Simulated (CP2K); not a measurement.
# CH7AlFNSi (SMILES FC[SiH2][NH][AlH2]): GFN1-xTB, part 2 of 2

CP2K 2026.2. The steps go on from the part before.

## (3) The distorted shape

File calc.inp:

```
&GLOBAL
   PROJECT_NAME calc
   RUN_TYPE ENERGY_FORCE
   PRINT_LEVEL MEDIUM
&END GLOBAL

&FORCE_EVAL
   METHOD QUICKSTEP
   &DFT
      &QS
         METHOD XTB
         EPS_DEFAULT 1.0E-10
         &XTB
            GFN_TYPE TBLITE
            &TBLITE
               METHOD GFN1
            &END TBLITE
            CHECK_ATOMIC_CHARGES F
         &END XTB
      &END QS
      &POISSON
         PERIODIC NONE
         POISSON_SOLVER ANALYTIC
      &END POISSON
      &SCF
         SCF_GUESS ATOMIC
         EPS_SCF 1.0E-07
         MAX_SCF 150
         ADDED_MOS 2
         &DIAGONALIZATION
            ALGORITHM STANDARD
         &END DIAGONALIZATION
         &MIXING
            METHOD DIRECT_P_MIXING
            ALPHA 0.4
         &END MIXING
         &SMEAR ON
            METHOD FERMI_DIRAC
            ELECTRONIC_TEMPERATURE [K] 300
         &END SMEAR
      &END SCF
      &PRINT
         &MOMENTS
            PERIODIC F
            REFERENCE COM
            MAX_MOMENT 1
         &END MOMENTS
         &MO ON
            ENERGIES T
            OCCUPATION_NUMBERS T
            NDIGITS 6
            &EACH
               QS_SCF 0
            &END EACH
            ADD_LAST NUMERIC
         &END MO
         &HIRSHFELD OFF
         &END HIRSHFELD
      &END PRINT
   &END DFT
   &SUBSYS
      &CELL
         ABC 20.6 21.3 20
         PERIODIC NONE
      &END CELL
      &COORD
         F      8.930180    13.264218     9.901736
         C      8.997796    12.667548    11.166280
         Si    10.249473    11.425056    10.764928
         N      9.977878    10.391948     9.308458
         Al    11.341763     9.143454     9.274860
         H      8.016888    12.071576    11.162696
         H      9.240962    13.322282    12.014540
         H     10.584728    10.592796    11.934156
         H     11.473718    12.212232    10.374778
         H      8.956616     9.861561     9.733844
         H     12.583112     9.332020    10.110384
         H     11.227803     7.977718     7.985460
      &END COORD
   &END SUBSYS
   &PRINT
      &FORCES ON
      &END FORCES
   &END PRINT
&END FORCE_EVAL
```

On the command line:

```bash
$ OMP_NUM_THREADS=1 cp2k.psmp -i calc.inp -o calc.out
```

What it wrote:

```text
CP2K| version string:                                       CP2K version 2026.2
 CP2K| Input file name                                                  calc.inp

 GLOBAL| Basis set file name                                           BASIS_SET
 GLOBAL| Potential file name                                           POTENTIAL
 GLOBAL| Coordinate file name                                      __STD_INPUT__
 GLOBAL| Method name                                                        CP2K
 GLOBAL| Project name                                                       calc
 GLOBAL| Run type                                                   ENERGY_FORCE
 GLOBAL| FFT library                                                       FFTW3
 GLOBAL| Diagonalization library                                       ScaLAPACK
 GLOBAL| Global print level                                               MEDIUM
 GLOBAL| Total number of message passing processes                             1
 GLOBAL| Number of threads for this process                                    1
 GLOBAL| CPU model name                                                  UNKNOWN

 CELL| Volume [angstrom^3]:                                          8775.600000
 CELL| Vector a [angstrom]:      20.600     0.000     0.000   |a| =    20.600000
 CELL| Vector b [angstrom]:       0.000    21.300     0.000   |b| =    21.300000
 CELL| Vector c [angstrom]:       0.000     0.000    20.000   |c| =    20.000000
 CELL| Angle (b,c), alpha [degree]:                                    90.000000
 CELL| Angle (a,c), beta  [degree]:                                    90.000000
 CELL| Angle (a,b), gamma [degree]:                                    90.000000
 CELL| Numerically orthorhombic:                                             YES
 CELL| Periodicity                                                          NONE

 GENERATE|  Preliminary Number of Bonds generated:                             0
 GENERATE|  Achieved consistency in connectivity generation.

                  #####   #####        #     #   #     #       #
                 #     # #     #      #    ##### #     #   # #####  ####
                 #     # #           #       #   ###   #       #   #    #
                 #     #  #####     #        #   #  #  #   #   #   ######
                 #   # #       #   #         #   #   # #   #   #   #
                 #    #  #     #  #          #   #  #  # # #   #    #   #
                  #### #  #####  #           #   ###   ##  #   #     ###

                                   GFN1-xTB
                                 Version 0.0

 xTB| Parameter file                                             xTB1_parameters
 xTB| Basis expansion STO-NG                                                   6
 xTB| Basis expansion STO-NG for Hydrogen                                      4
 xTB| Repulsive pair potential accuracy                               0.1000E-09
 xTB| Repulsive enhancement factor                                      0.000000
 xTB| Halogen interaction potential                                            T
 xTB| Halogen interaction potential cutoff radius                         20.000
 xTB| Nonbonded interactions                                                   F
 xTB| vdW potential type:                                              DFTD3(BJ)
 xTB| D3 Dispersion: Parameter                                         dftd3.dat
 xTB| Huckel constants ks kp kd                        1.850     2.250     2.000
 xTB| Huckel constants ksp k2sh                                  2.080     2.850
 xTB| Mataga-Nishimoto exponent                                            2.000
 xTB| Repulsion potential exponent                                         1.500
 xTB| Coordination number scaling kcn(s) kcn(p) kc     0.006    -0.003    -0.005
 xTB| Electronegativity scaling                                           -0.007
 xTB| Halogen potential scaling kxr kx2                          1.300     0.440
 xTB| SCC mixer:                                                       AUTO
 xTB| tblite accuracy:                                                 1.000E+00
 xTB| tblite SCC mixer damping:                                            0.400
 xTB| tblite SCC mixer iterations:                                           250
 xTB| tblite SCC mixer memory:                                               250
 xTB| tblite SCC mixer solver:                                         GVD
 xTB| tblite SCC mixer omega0:                                         1.000E-02
 xTB| tblite SCC mixer min weight:                                     1.000E+00
 xTB| tblite SCC mixer max weight:                                     1.000E+05
 xTB| tblite SCC mixer weight factor:                                  1.000E-02

 ATOMIC KIND INFORMATION

  1. Atomic kind: F                                     Number of atoms:       1

     Orbital Basis Set                                                 F _STO-6G

       Number of orbital shell sets:                                           2
       Number of orbital shells:                                               2
       Number of primitive Cartesian functions:                               12
       Number of Cartesian basis functions:                                    4
       Number of spherical basis functions:                                    4
       Norm type:                                                              3

     AE Potential information for                                       Fluorine
       Gaussian exponent of the core charge distribution:               3.858025
       Electronic configuration (s p d ...):                       2   5   0   0

[... 128 lines left out ...]
 PW_GRID|   Bounds   3             -9       8                Points:          18
 PW_GRID| Volume element (a.u.^3)   9.139         Volume (a.u.^3)     59220.6850
 PW_GRID| Grid span                                                    FULLSPACE

 POISSON| Solver                                                        ANALYTIC
 POISSON| Periodicity                                                       NONE

 Extrapolation method: initial_guess

 Number of electrons:                                                         30
 Number of occupied orbitals:                                                 15
 Number of molecular orbitals:                                                44

 Number of orbital functions:                                                 44
 Number of independent orbital functions:                                     44

 SCF WAVEFUNCTION OPTIMIZATION

  Step     Update method      Time    Convergence         Total energy    Change
  ------------------------------------------------------------------------------
     1 TBLite/Diag 0.40E+00    0.0     0.99988556       -16.2541783312 -1.63E+01
     2 TBLite/Diag 0.40E+00    0.0     1.07134791       -17.1285669738 -8.74E-01
     3 TBLite/Diag 0.40E+00    0.0     0.25008470       -17.3241597550 -1.96E-01
     4 TBLite/Diag 0.40E+00    0.0     0.09407585       -17.3419710723 -1.78E-02
     5 TBLite/Diag 0.40E+00    0.0     0.01764180       -17.3417504853  2.21E-04
     6 TBLite/Diag 0.40E+00    0.0     0.01027086       -17.3421339966 -3.84E-04
     7 TBLite/Diag 0.40E+00    0.0     0.00119774       -17.3421381639 -4.17E-06
     8 TBLite/Diag 0.40E+00    0.0     0.00029841       -17.3421383801 -2.16E-07
     9 TBLite/Diag 0.40E+00    0.0     0.00013994       -17.3421383535  2.66E-08
    10 TBLite/Diag 0.40E+00    0.0     0.00013293       -17.3421383853 -3.18E-08
    11 TBLite/Diag 0.40E+00    0.0     0.00000501       -17.3421383856 -3.04E-10
    12 TBLite/Diag 0.40E+00    0.0     0.00000993       -17.3421383858 -2.02E-10
    13 TBLite/Diag 0.40E+00    0.0     0.00000068       -17.3421383858 -9.49E-13
    14 TBLite/Diag 0.40E+00    0.0     0.00000005       -17.3421383858 -1.78E-14

  *** SCF run converged in    14 steps ***

  Core Hamiltonian energy:                                    -17.47343592067353
  Repulsive potential energy:                                   0.09173317926289
  Electrostatic energy:                                         0.04354048007916
  Self-consistent dispersion energy:                            0.00000000000000
  Non-self consistent dispersion energy:                       -0.00397612446004
  Correction for halogen bonding:                               0.00000000000000
  Electronic entropic energy:                                  -0.00000000000000
  Fermi energy:                                                -0.26927356683552

  Total energy:                                               -17.34213838579152
  Total energy (extrapolated to T->0):                        -17.34213838579152

 MULLIKEN POPULATION ANALYSIS

  # Atom   Element   Kind        Atomic population                    Net charge
       1     F          1                 7.263137                     -0.263137
       2     C          2                 3.897326                      0.102674
       3     Si         3                 3.682885                      0.317115
[... 8 lines of this table left out ...]
      12     H          6                 1.141570                     -0.141570
 # Total charge                          30.000000                     -0.000000

 TB_DIPOLE| Dipole type                                             non-periodic
 TB_DIPOLE| Ref. Point [Bohr]      19.12017041      21.04681241      19.03333873
 TB_DIPOLE| Moment [a.u.]          -0.05981953      -0.58734943       1.08943294
 TB_DIPOLE| Moment [Debye]         -0.15204607      -1.49289321       2.76906205
 TB_DIPOLE| Derivative [a.u.]       0.00000000       0.00000000       0.00000000

 MO| EIGENVALUES AND OCCUPATION NUMBERS
 MO|
 MO|  Index      Eigenvalue [a.u.]        Eigenvalue [eV]             Occupation
 MO|      1              -0.830992             -22.612437               2.000000
 MO|      2              -0.709887             -19.317018               2.000000
 MO|      3              -0.636593             -17.322574               2.000000
[... 40 lines of this table left out ...]
 MO|     44               1.447298              39.382969               0.000000
 MO| Sum:                                                              30.000000
 MO| E(Fermi):           -0.269274 a.u.         -7.327306 eV
 MO| Band gap:            0.167430 a.u.          4.556007 eV

 ENERGY| Total FORCE_EVAL ( QS ) energy [hartree]            -17.342138385791518

 FORCES| Atomic forces [hartree/bohr]
 FORCES|   Atom     x               y               z               |f|
 FORCES|      1  4.41676278E-03  1.65993175E-02  1.67746207E-03   1.72585924E-02
 FORCES|      2 -3.56556703E-02 -2.35089262E-02 -9.05334223E-04   4.27178659E-02
 FORCES|      3  5.32338344E-02 -3.03013974E-02 -3.45242502E-02   7.03131543E-02
[... 9 lines of this table left out ...]
 FORCES| Sum    -1.43114687E-17  1.38777878E-17 -1.11022302E-16
 FORCES| Total atomic force                                       1.12797885E-16

 MEMORY| Estimated peak process memory [MiB]                                 144

 -------------------------------------------------------------------------------
 ----                             MULTIGRID INFO                            ----
 -------------------------------------------------------------------------------
 total grid count     :          6320              cutoff [a.u.]            1.00

 -------------------------------------------------------------------------------
 -                                                                             -
 -                                T I M I N G                                  -
 -                                                                             -
 -------------------------------------------------------------------------------
 SUBROUTINE                       CALLS  ASD         SELF TIME        TOTAL TIME
                                MAXIMUM       AVERAGE  MAXIMUM  AVERAGE  MAXIMUM
 CP2K                                 1  1.0    0.003    0.003    0.062    0.062
 qs_forces                            1  2.0    0.000    0.000    0.048    0.048
 qs_energies                          1  3.0    0.000    0.000    0.039    0.039
 scf_env_do_scf                       1  4.0    0.000    0.000    0.033    0.033
 scf_env_do_scf_inner_loop           14  5.0    0.002    0.002    0.033    0.033
 qs_scf_new_mos                      14  6.0    0.000    0.000    0.027    0.027
 cp_dbcsr_plus_fm_fm_t               16  7.9    0.000    0.000    0.014    0.014
 calculate_dm_sparse                 15  7.0    0.000    0.000    0.013    0.013
 dbcsr_multiply_generic              16  8.9    0.001    0.001    0.010    0.010
 qs_init_subsys                       1  2.0    0.002    0.002    0.009    0.009
 eigensolver                         15  7.0    0.001    0.001    0.007    0.007
 rebuild_ks_matrix                   15  6.8    0.000    0.000    0.007    0.007
 build_tblite_ks_matrix              15  7.8    0.006    0.006    0.006    0.006
 build_tblite_matrices                2  4.0    0.004    0.004    0.006    0.006
 copy_dbcsr_to_fm                    29  7.4    0.000    0.000    0.006    0.006
 -------------------------------------------------------------------------------

 -------------------------------------------------------------------------------
```

Run time: 0.42 s. Hardware: 1 thread of Arm Neoverse N1, shared host; peak memory 0.14 GiB.

## (4) Summary of results

This closing draws on all 2 parts.

At GFN1-xTB:

| quantity | value |
| --- | --- |
| first shape: total energy | -17.37636 Eh |
| first shape: dipole moment (from atomic charges alone) | 2.74 D |
| first shape: HOMO energy | -11.03 eV |
| first shape: LUMO energy | -6.26 eV |
| first shape: HOMO–LUMO gap | 4.77 eV |
| first shape: largest force on an atom | 2.480 eV/Å |
| distorted shape: total energy | -17.34214 Eh |
| distorted shape: dipole moment (from atomic charges alone) | 3.15 D |
| distorted shape: HOMO energy | -10.99 eV |
| distorted shape: LUMO energy | -6.43 eV |
| distorted shape: HOMO–LUMO gap | 4.56 eV |
| distorted shape: largest force on an atom | 4.441 eV/Å |
| energy change with the atoms displaced | 0.931 eV |

In words: With the atoms displaced the energy rises by 0.93 eV (89.9 kJ/mol). The first shape isn't relaxed at this level, so the change isn't measured from a minimum. The largest force (first shape) is 2.48 eV/Å: the shape isn't a stationary point for this species at this level. The dipole (first shape) comes from point charges on the atoms alone, without atomic dipoles, so it is partial. The dipole (distorted shape) comes from point charges on the atoms alone, without atomic dipoles, so it is partial.
